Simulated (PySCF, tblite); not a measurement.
# C5H12F2GeO: geometry, infrared bands and NMR shifts

What infrared bands and NMR shifts should C5H12F2GeO (`CC(C)(F)O[C@@](C)(F)[GeH3]`) show?

Programs: tblite 0.8.0 and PySCF 2.14.0, with density-fitted response routines of our own. Each step states its level of theory. These are calculated values for one molecule in the gas phase, unless marked as measured. Atoms are numbered from 0 throughout.

**1. Starting geometry**

21 atoms, charge 0, multiplicity 1; geometry from: force field or distance geometry start.

Bonds of the start (Å): C0–C1 1.52, C1–C2 1.54, C1–F3 1.39, C1–O4 1.43, O4–C5 1.42, C5–C6 1.53, C5–F7 1.39, C5–Ge8 1.97, C0–H9 1.12, C0–H10 1.11, C0–H11 1.10, C2–H12 1.11, C2–H13 1.11, C2–H14 1.11, C6–H15 1.10, C6–H16 1.10, C6–H17 1.12, Ge8–H18 1.56, Ge8–H19 1.55, Ge8–H20 1.55.

**2. Optimising the geometry with GFN2-xTB**

What the job is given:

```
{"job": {"kind": "relax", "xc": "GFN2-xTB", "basis": "xTB"}, "charge": 0, "multiplicity": 1}
C     -2.116400     0.529700    -0.862500
C     -1.169200     0.286400     0.297600
C     -1.914000    -0.384900     1.460600
F     -0.685400     1.507200     0.768100
O     -0.133200    -0.609600    -0.095800
C      1.056000     0.024500    -0.546600
C      1.770800    -0.916700    -1.511200
F      0.831200     1.220200    -1.215300
Ge     2.250600     0.353600     0.982400
H     -2.968600     1.183900    -0.534400
H     -2.541800    -0.430300    -1.237400
H     -1.604300     1.032900    -1.697500
H     -1.236300    -0.561500     2.317200
H     -2.743500     0.274200     1.807400
H     -2.352100    -1.347200     1.136400
H      2.714300    -0.463400    -1.856700
H      1.119500    -1.118000    -2.380800
H      1.998100    -1.890500    -1.006700
H      1.602800     1.350100     1.991100
H      2.534300    -0.982700     1.710500
H      3.578200     0.959300     0.473200
```

Command:

```bash
$ OMP_NUM_THREADS=1 python probes_run.py task.json out
```

This one command runs all jobs of the session in turn.

The program printed:

```text
step      E/eV     max force
  0    -878.54867    1.577
  1    -878.71889    0.853
  2    -878.79018    0.398
  3    -878.80232    0.312
  4    -878.81338    0.163
  5    -878.81699    0.166
  6    -878.82373    0.240
  7    -878.82885    0.229
  8    -878.83498    0.143
  9    -878.83900    0.132
 10    -878.84211    0.130
 11    -878.84475    0.112
 12    -878.84755    0.130
 13    -878.85006    0.105
 14    -878.85199    0.084
 15    -878.85364    0.101
 16    -878.85567    0.125
 17    -878.85844    0.137
 18    -878.86175    0.130
 19    -878.86476    0.116
 20    -878.86710    0.120
 21    -878.86935    0.118
 22    -878.87241    0.149
 23    -878.87638    0.165
 24    -878.88049    0.170
 25    -878.88384    0.120
 26    -878.88637    0.099
 27    -878.88854    0.123
 28    -878.89065    0.107
 29    -878.89258    0.089
 30    -878.89437    0.096
 31    -878.89623    0.106
 32    -878.89823    0.110
 33    -878.90031    0.112
 34    -878.90245    0.117
 35    -878.90481    0.123
 36    -878.90748    0.119
 37    -878.91024    0.105
 38    -878.91297    0.125
 39    -878.91618    0.147
 40    -878.92048    0.179
 41    -878.92540    0.210
 42    -878.92946    0.163
 43    -878.93175    0.104
 44    -878.93323    0.089
 45    -878.93525    0.104
 46    -878.93784    0.131
 47    -878.94009    0.124
 48    -878.94239    0.108
 49    -878.94415    0.095
 50    -878.94713    0.120
 51    -878.95070    0.157
 52    -878.95592    0.166
 53    -878.96017    0.148
 54    -878.96413    0.156
 55    -878.96759    0.173
 56    -878.97275    0.242
 57    -878.97990    0.232
 58    -878.99471    0.231
 59    -879.00183    0.260
 60    -879.01534    0.247
 61    -879.02463    0.216
 62    -879.03136    0.252
 63    -879.03048    0.346
 64    -879.04129    0.156
 65    -879.04447    0.135
 66    -879.04944    0.111
 67    -879.05160    0.131
 68    -879.05620    0.164
 69    -879.06017    0.149
 70    -879.06536    0.178
 71    -879.06796    0.150
 72    -879.07008    0.090
 73    -879.07186    0.103
 74    -879.07358    0.102
 75    -879.07517    0.087
 76    -879.07670    0.103
 77    -879.07811    0.113
 78    -879.07931    0.097
 79    -879.08027    0.074
 80    -879.08104    0.068
 81    -879.08166    0.061
 82    -879.08224    0.061
 83    -879.08279    0.062
 84    -879.08324    0.049
 85    -879.08352    0.032
 86    -879.08371    0.037
 87    -879.08392    0.033
 88    -879.08417    0.034
 89    -879.08441    0.032
 90    -879.08460    0.029
 91    -879.08480    0.035
 92    -879.08513    0.043
 93    -879.08569    0.052
 94    -879.08650    0.055
 95    -879.08742    0.080
 96    -879.08836    0.092
 97    -879.08943    0.094
 98    -879.09088    0.088
 99    -879.09253    0.093
100    -879.09414    0.089
101    -879.09550    0.131
102    -879.09722    0.080
103    -879.09946    0.122
104    -879.10361    0.135
105    -879.10699    0.109
106    -879.10803    0.231
107    -879.11245    0.138
108    -879.11448    0.109
109    -879.11713    0.158
110    -879.11925    0.075
111    -879.11990    0.059
112    -879.12067    0.054
113    -879.12106    0.050
114    -879.12174    0.051
115    -879.12221    0.048
116    -879.12287    0.062
117    -879.12347    0.064
118    -879.12420    0.063
119    -879.12491    0.068
120    -879.12548    0.053
121    -879.12591    0.049
122    -879.12636    0.051
123    -879.12699    0.059
124    -879.12771    0.065
125    -879.12830    0.057
126    -879.12871    0.047
127    -879.12907    0.047
128    -879.12945    0.050
129    -879.12981    0.039
130    -879.13004    0.033
131    -879.13018    0.028
132    -879.13033    0.031
133    -879.13053    0.032
134    -879.13075    0.033
135    -879.13095    0.025
136    -879.13116    0.033
137    -879.13141    0.035
138    -879.13175    0.047
139    -879.13212    0.047
140    -879.13245    0.030
141    -879.13273    0.034
142    -879.13300    0.041
143    -879.13328    0.033
144    -879.13353    0.029
145    -879.13371    0.027
146    -879.13385    0.031
147    -879.13397    0.028
148    -879.13405    0.019
149    -879.13412    0.016
150    -879.13418    0.020
151    -879.13426    0.024
152    -879.13435    0.026
153    -879.13444    0.017
154    -879.13453    0.021
155    -879.13460    0.020
156    -879.13465    0.014
157    -879.13468    0.009
```

Along the way: (not every step is listed)

```
step  energy from step 0 (eV)  largest force (eV/Å)
   0                   0.0000                1.5772
   1                  -0.1702                0.8528
   2                  -0.2415                0.3981
   3                  -0.2536                0.3120
   4                  -0.2647                0.1626
   5                  -0.2683                0.1662
   6                  -0.2751                0.2399
   7                  -0.2802                0.2293
   8                  -0.2863                0.1432
  22                  -0.3237                0.1489
  36                  -0.3588                0.1185
  50                  -0.3985                0.1205
  64                  -0.4926                0.1564
  78                  -0.5306                0.0970
  92                  -0.5365                0.0431
 106                  -0.5594                0.2310
 120                  -0.5768                0.0530
 134                  -0.5821                0.0328
 148                  -0.5854                0.0191
 152                  -0.5857                0.0258
 153                  -0.5858                0.0170
 154                  -0.5859                0.0210
 155                  -0.5859                0.0201
 156                  -0.5860                0.0145
 157                  -0.5860                0.0089
```

Close pairs (by a distance rule), those that changed most:

| bond | before (Å) | after (Å) | change (Å) |
| --- | --- | --- | --- |
| Ge8–H18 | 1.559 | 1.492 | -0.067 |
| Ge8–H19 | 1.548 | 1.490 | -0.058 |
| C5–Ge8 | 1.968 | 2.013 | +0.045 |
| Ge8–H20 | 1.546 | 1.503 | -0.043 |
| C1–O4 | 1.425 | 1.383 | -0.042 |
| C0–H9 | 1.123 | 1.086 | -0.037 |
| C6–H17 | 1.120 | 1.087 | -0.033 |
| O4–C5 | 1.421 | 1.390 | -0.031 |

The final coordinates are the input of the step that follows.

**3. Harmonic vibrations with GFN2-xTB**

What the job is given:

```
{"job": {"kind": "ir", "xc": "GFN2-xTB", "basis": "xTB"}, "charge": 0, "multiplicity": 1}
C     -1.713215     1.135185    -0.295173
C     -1.114297    -0.029436     0.476981
C     -2.171003    -0.975876     1.028628
F     -0.429691     0.526224     1.591199
O     -0.194328    -0.794150    -0.217779
C      0.968297    -0.198559    -0.692678
C      1.879788    -1.317636    -1.160113
F      0.639397     0.564642    -1.834809
Ge     1.942646     1.072941     0.526854
H     -2.482715     1.610013     0.306544
H     -2.145436     0.764866    -1.220240
H     -0.946927     1.868568    -0.534025
H     -1.683216    -1.783979     1.566624
H     -2.828814    -0.436879     1.703552
H     -2.745684    -1.392307     0.207901
H      2.738272    -0.890952    -1.672319
H      1.340924    -1.974162    -1.839764
H      2.214734    -1.889383    -0.298827
H      1.241319     2.378898     0.698409
H      2.240880     0.437801     1.841048
H      3.240149     1.341124    -0.182485
```

The program printed:

```text
mode    cm-1     km/mol
  1      61.9      1.51
  2     117.4      7.14
  3     148.3      4.31
  4     151.8      1.28
  5     168.8      0.94
  6     193.3      1.81
  7     208.6      1.15
  8     218.6      1.38
  9     243.6      0.83
 10     265.3     10.53
 11     294.1      3.69
 12     322.0      0.80
 13     356.0     10.28
 14     416.8     19.40
 15     426.2      7.84
 16     498.2     45.53
 17     532.3     82.05
 18     547.8     26.33
 19     596.1     34.34
 20     625.5     20.19
 21     727.0     14.00
 22     758.9    411.31
 23     815.0     40.58
 24     840.4    115.95
 25     847.5     44.15
 26     879.1    127.98
 27     929.3     11.35
 28     947.5      4.49
 29     997.9      2.27
 30    1008.0     31.61
 31    1068.9     55.64
 32    1116.2     60.64
 33    1127.8     53.27
 34    1163.4    112.59
 35    1218.2    146.34
 36    1234.8    103.99
 37    1382.3     22.18
 38    1383.5     16.03
 39    1394.5     26.30
 40    1452.4      3.06
 41    1455.7      2.19
 42    1461.5      1.14
 43    1468.5      1.41
 44    1471.0      6.41
 45    1479.1      9.51
 46    1971.2    157.66
 47    2059.4    430.35
 48    2103.6    425.86
 49    3031.3     13.97
 50    3033.8     15.21
 51    3038.3     19.64
 52    3043.2     10.28
 53    3050.5      4.02
 54    3055.9      5.72
 55    3058.8     23.04
 56    3059.0      5.49
 57    3067.2     14.92
```

The strongest bands and the atoms that carry them (share of the mass-weighted mode):

```
cm⁻¹  km/mol                         atoms
 759   411.3  H19 27 %, H18 25 %, H20 20 %
 840   116.0  H19 38 %, H20 20 %, H18 14 %
 879   128.0  H20 44 %, H18 39 %, H19 10 %
1163   112.6              C5 41 %, O4 13 %
1218   146.3                       C1 56 %
1971   157.7  H20 67 %, H18 19 %, H19 14 %
2059   430.4  H18 52 %, H20 31 %, H19 16 %
2104   425.9            H19 70 %, H18 28 %
```

**4. Shielding tensors: PBE0/pcSseg-1**

Settings changed since step 3:

```diff
@@ -1,2 +1,2 @@
-{"job": {"kind": "ir", "xc": "GFN2-xTB", "basis": "xTB"}, "charge": 0, "multiplicity": 1}
+{"job": {"kind": "nmr", "xc": "PBE0", "basis": "pcSseg-1"}, "charge": 0, "multiplicity": 1}
 C     -1.713215     1.135185    -0.295173
```

With the program's defaults for keys left out, this is: GIAO PBE0/pcSseg-1 NMR shielding, non-relativistic, gas phase.

The program printed:

```text
coarse grid: 78760 points
cycle   1  E = -2548.4521375674  dE =  3.101e-01  |g| = 1.212e+00  |ddm| = 3.959e+00
cycle   2  E = -2548.3257042086  dE =  1.264e-01  |g| = 1.485e+00  |ddm| = 1.437e+00
cycle   3  E = -2548.6244967654  dE = -2.988e-01  |g| = 1.681e-01  |ddm| = 9.242e-01
cycle   4  E = -2548.6284855769  dE = -3.989e-03  |g| = 6.086e-02  |ddm| = 1.220e-01
cycle   5  E = -2548.6290155857  dE = -5.300e-04  |g| = 1.019e-02  |ddm| = 4.393e-02
cycle   6  E = -2548.6290313008  dE = -1.572e-05  |g| = 4.554e-03  |ddm| = 1.096e-02
cycle   7  E = -2548.6290348015  dE = -3.501e-06  |g| = 7.957e-04  |ddm| = 3.495e-03
final grid: 167960 points
cycle   8  E = -2548.6289747672  dE = -2.167e-07  |g| = 1.036e-03  |ddm| = 3.474e-03
cycle   9  E = -2548.6289745757  dE =  1.915e-07  |g| = 1.534e-03  |ddm| = 1.878e-03
cycle  10  E = -2548.6289749420  dE = -3.663e-07  |g| = 1.457e-04  |ddm| = 1.072e-03
cycle  11  E = -2548.6289749456  dE = -3.546e-09  |g| = 2.749e-05  |ddm| = 1.285e-04
cycle  12  E = -2548.6289749457  dE = -9.913e-11  |g| = 5.392e-06  |ddm| = 2.177e-05
converged SCF energy = -2548.6289749457

GIAO shielding tensors (ppm)
atom      isotropic    diamagn.    paramagn.     s11        s22        s33       span
  0 C      158.143     250.313     -92.170    143.663    149.791    180.974     37.311
  1 C       64.768     240.577    -175.809     45.975     53.543     94.785     48.810
  2 C      156.188     248.864     -92.676    136.979    143.363    188.222     51.242
  3 F      286.576     481.094    -194.519    207.918    309.254    342.555    134.636
  4 O      154.156     405.027    -250.872    111.510    129.116    221.841    110.331
  5 C       66.590     242.499    -175.909     46.088     54.028     99.654     53.566
  6 C      156.605     248.410     -91.806    137.753    145.762    186.299     48.546
  7 F      290.448     479.815    -189.367    191.318    332.506    347.519    156.201
  8 Ge    1542.324    2756.556   -1214.232   1456.703   1516.993   1653.277    196.574
  9 H       30.215      30.353      -0.139     26.313     28.170     36.161      9.848
 10 H       30.298      31.251      -0.953     26.956     28.114     35.823      8.867
 11 H       29.279      32.489      -3.210     24.732     30.671     32.434      7.702
 12 H       29.943      30.515      -0.572     25.932     28.361     35.537      9.604
 13 H       30.200      29.454       0.746     26.445     28.073     36.083      9.638
 14 H       30.209      30.047       0.162     26.662     28.088     35.876      9.214
 15 H       29.965      29.704       0.261     25.581     28.650     35.665     10.084
 16 H       29.686      29.928      -0.242     25.631     27.730     35.697     10.066
 17 H       30.192      30.351      -0.159     26.380     28.333     35.863      9.483
 18 H       27.584      30.456      -2.872     20.371     24.701     37.679     17.307
 19 H       27.834      30.507      -2.674     21.245     23.575     38.680     17.435
 20 H       28.043      30.018      -1.975     21.015     23.474     39.641     18.626
```

It took 43 s on 1 thread of AMD EPYC 9R45, shared host; peak memory 1.1 GiB.

Shifts follow as δ = σ(reference) − σ, with reference shieldings (ppm) from runs at the same level and on the same kind of geometry: 1H TMS 31.72, 13C TMS 186.9, 19F CFCl3 170.9, 17O H2O 336.1, 73Ge GeMe4 1331. The references are single molecules in the gas phase, so shifts against H2O, NH3, PH3, H3PO4 or CFCl3 are not on the usual liquid scales and can be off by tens of ppm. Atoms listed in one row are averaged.

| atoms | environment | σ (ppm) | δ (ppm) |
| --- | --- | --- | --- |
| C1 | fully substituted sp3 carbon bonded to F and O | 64.8 | 122.2 |
| C5 | fully substituted sp3 carbon bonded to F and Ge and O | 66.6 | 120.3 |
| C2 | methyl carbon | 156.2 | 30.7 |
| C6 | methyl carbon | 156.6 | 30.3 |
| C0 | methyl carbon | 158.1 | 28.8 |
| H18, H19, H20 | hydrogen on a germanium bonded to C | 27.82 | 3.90 |
| H9, H10, H11 | hydrogen on a methyl carbon | 29.93 | 1.79 |
| H15, H16, H17 | hydrogen on a methyl carbon | 29.95 | 1.77 |
| H12, H13, H14 | hydrogen on a methyl carbon | 30.12 | 1.60 |
| F3 | fluorine on an sp3 carbon | 286.6 | -115.6 |
| F7 | fluorine on an sp3 carbon | 290.4 | -119.5 |
| O4 | ether oxygen | 154.2 | 181.9 |
| Ge8 | germanium bonded to C, 3 H | 1542 | -211 |

The run also stored atomic charges by several schemes (e):

```csv
atoms,Mulliken,IAO,Hirshfeld,ESP fit
C0,-0.18,-0.45,-0.14,-0.55
C1,0.21,0.48,0.18,0.73
C2,-0.19,-0.43,-0.13,-0.65
F3,-0.35,-0.34,-0.09,-0.29
O4,-0.47,-0.36,-0.12,-0.43
C5,0.08,0.26,0.09,0.49
C6,-0.18,-0.43,-0.14,-0.61
F7,-0.34,-0.34,-0.12,-0.27
Ge8,0.29,0.46,0.26,0.15
```

Mayer bond orders: C0–C1 1.04, C1–C2 1.04, C1–F3 0.81, C1–O4 0.95, O4–C5 0.92, C5–C6 1.02, C5–F7 0.82, C5–Ge8 0.81.

Orbitals, density, ELF and potential are computed afterwards from the orbital file.

Frontier orbitals at PBE0/pcSseg-1, with the share of their density that lies nearest to each atom:

```csv
orbital,energy (eV),lies on
HOMO,-8.05,C5 28 %; O4 17 %; Ge8 15 %
LUMO,1.14,"H18, H19, H20 about 14 % each; Ge8 10 %; H17 8 %"
```

ELF in a plane through or near 5 of the atoms.

Values, 10 rows by 14 columns:
```
0.00 0.00 0.00 0.00 0.00 0.00 0.00 0.00 0.00 0.00 0.00 0.00 0.00 0.00
0.00 0.00 0.00 0.00 0.00 0.00 0.00 0.00 0.00 0.00 0.00 0.00 0.00 0.00
0.00 0.00 0.00 0.03 0.07 0.09 0.01 0.00 0.00 0.02 0.08 0.01 0.00 0.00
0.00 0.00 0.04 0.32 0.83 0.50 0.06 0.66 0.03 0.63 0.98 0.70 0.00 0.00
0.00 0.00 0.23 0.59 0.46 0.73 0.60 0.39 0.40 0.70 0.68 0.30 0.03 0.00
0.00 0.00 0.02 0.07 0.15 0.91 0.63 0.22 0.21 0.49 0.17 0.42 0.02 0.00
0.00 0.07 1.00 1.00 0.36 0.44 0.36 0.04 0.06 0.15 0.58 0.04 0.00 0.00
0.00 0.01 0.92 0.97 0.40 0.93 1.00 0.17 0.00 0.04 0.22 0.01 0.00 0.00
0.00 0.00 0.00 0.01 0.04 0.88 0.99 0.20 0.00 0.00 0.00 0.00 0.00 0.00
0.00 0.00 0.00 0.00 0.00 0.00 0.00 0.00 0.00 0.00 0.00 0.00 0.00 0.00
```
The map spans 11.5 Å across and 10.4 Å up, centred on the molecule. Atoms in the plane (x, y in Å): C1 (1.2, 0.0), O4 (0.1, 0.8), H14 (2.7, 1.5), H18 (-1.0, -2.6), H20 (-3.1, -1.5).

On the surface of density 0.002 e/bohr³ the electrostatic potential runs from -0.97 V near F7 to 0.87 V near H13.

**5. What came out**

| quantity | value |
| --- | --- |
| strongest single infrared mode (GFN2-xTB) | 2059 cm⁻¹, 430 km/mol |
| zero-point energy (GFN2-xTB) | 98.1 kcal/mol |
| 13C shifts against TMS (PBE0/pcSseg-1) | 122.2, 120.3, 30.7, 30.3, 28.8 ppm |
| 1H shifts against TMS (PBE0/pcSseg-1, means over atoms taken as alike) | 3.90, 1.79, 1.77, 1.60 ppm |
| 19F shifts against CFCl3 (PBE0/pcSseg-1) | -115.6, -119.5 ppm |
| 17O shifts against H2O (PBE0/pcSseg-1) | 181.9 ppm |
| 73Ge shifts against GeMe4 (PBE0/pcSseg-1) | -211 ppm |
| surface potential, least and greatest | -0.97 V and 0.87 V |

Relaxing lowered the energy by 0.586 eV in 157 steps; the close pair that moved most is Ge8–H18, from 1.559 to 1.492 Å. All 57 modes are real, so the xTB geometry is a minimum. The strongest single mode, at 2059 cm⁻¹, moves mainly H18 and H20. GFN2-xTB is a fitted tight-binding method: band positions and strengths are rough. Its intensities can rank the bands wrongly. At PBE0/pcSseg-1: The widest tensor belongs to Ge8: span 197 ppm, with a paramagnetic part of -1214 ppm. Spin-orbit coupling is left out, which matters for shieldings and couplings at and beside the heavy atoms.
